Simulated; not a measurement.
**C2HBrClF3: energies up the ladder**

An exercise on one series of results from a longer session: the logs are not shown, and one member is left open.

Computed with an electronic-structure code (the levels named in each step, unless a step's input says otherwise).

### The system as given

Bond lengths: F1–C2 1.328 Å, C2–F3 1.336 Å, C2–F4 1.337 Å, C2–C5 1.527 Å, C5–Cl6 1.776 Å, C5–Br7 1.936 Å, C5–H8 1.092 Å. Angles: F1–C2–F3 107.6°, F1–C2–F4 107.5°, F1–C2–C5 113.0°, F3–C2–F4 106.7°, F3–C2–C5 111.0°, F4–C2–C5 110.8°, C2–C5–Cl6 109.2°, C2–C5–Br7 108.7°, C2–C5–H8 109.5°, Cl6–C5–Br7 112.3°, Cl6–C5–H8 109.4°, Br7–C5–H8 107.8°.

As a file:

```xyz
8

F    -1.7016    0.5501   -0.6921
C    -1.2965   -0.0778    0.4058
F    -1.6245   -1.3668    0.2773
F    -2.0099    0.4009    1.4301
C     0.2001    0.0818    0.6661
Cl    0.5734    1.8042    0.8872
Br    1.1731   -0.6964   -0.8160
H     0.4727   -0.4673    1.5700
```

Set-up of the first run:

input.yaml

```yaml
crystal:
  periodic: [false, false, false]
  atoms:
    - { symbol: F, position_ang: [-1.70157, 0.55005, -0.6921] }
    - { symbol: C, position_ang: [-1.29653, -0.07779, 0.40579] }
    - { symbol: F, position_ang: [-1.62449, -1.36682, 0.27734] }
    - { symbol: F, position_ang: [-2.00993, 0.40095, 1.43008] }
    - { symbol: C, position_ang: [0.20009, 0.08181, 0.66606] }
    - { symbol: Cl, position_ang: [0.57341, 1.80419, 0.88725] }
    - { symbol: Br, position_ang: [1.17314, -0.69635, -0.816] }
    - { symbol: H, position_ang: [0.47267, -0.46734, 1.56997] }
basis:
  gaussian: { orbitals: def2-SVP }
hamiltonian:
  xc: pbe
  dispersion: d4
relax:
  f_tol: 0.03
  max_steps: 200
```

Run with:

```bash
$ dft run input.yaml --threads 4 --pin off --max-ram 10240MiB --backend cpu --events-out ev --progress --plain --runs-dir out
```

Among the steps run: A rough first relaxation, PBE-D4/def2-SVP; Relaxation, PBE0-D4/def2-TZVPP; Frequencies, PBE0-D4/def2-TZVPP; Single point, PBE-D4/def2-TZVPP; Single point, r2SCAN-D4/def2-TZVPP; Single point, B3LYP-D4/def2-TZVPP; Single point, wB97M-V/def2-TZVPP; Single point, B2PLYP/def2-TZVPP; Single point, LDA/def2-TZVPP; Single point, PBE0-D4/def2-SVP; Single point, PBE-D4/def2-SVP; The cation of multiplicity 2 at the same geometry, PBE0-D4/def2-TZVPP; The cation of multiplicity 2 at the same geometry, PBE-D4/def2-TZVPP; The cation of multiplicity 2 at the same geometry, r2SCAN-D4/def2-TZVPP; The cation of multiplicity 2 at the same geometry, B3LYP-D4/def2-TZVPP; The cation of multiplicity 2 at the same geometry, wB97M-V/def2-TZVPP; The cation of multiplicity 2 at the same geometry, B2PLYP/def2-TZVPP.

One of the session's tables, all rows but one given; the rest of the session is left out.

It belongs to the step «Vertical ionisation energy». 

| level | vertical ionisation energy (eV) | from B2PLYP/def2-TZVPP (eV) |
| --- | --- | --- |
| PBE-D4/def2-TZVPP | ? | ? |
| r2SCAN-D4/def2-TZVPP | 10.899 | -0.239 |
| B3LYP-D4/def2-TZVPP | 11.035 | -0.102 |
| wB97M-V/def2-TZVPP | 11.205 | +0.068 |
| B2PLYP/def2-TZVPP | 11.137 | +0.000 |

Q: Estimate the row for PBE-D4/def2-TZVPP from the others.

**Answer.** vertical ionisation energy (eV): 10.639; from B2PLYP/def2-TZVPP (eV): -0.499. In the column «vertical ionisation energy (eV)» it is the lowest.

Timing: 17 timed runs behind this (inputs of 8 atoms) took 1.7 s to 4.7 min of wall time each (median 13 s), on 4 threads of Arm Neoverse V1. Of these: PBE-D4/def2-SVP single point, 1.7 s; PBE0-D4/def2-SVP single point, 3.1 s; B3LYP-D4/def2-TZVPP single point, 4.8 s; r2SCAN-D4/def2-TZVPP single point, 6.5 s; wB97M-V/def2-TZVPP single point, 13 s; PBE0-D4/def2-TZVPP vibrational analysis, 4.7 min. Each time covers all that its run computed. The hosts were shared, and the program was a development build.
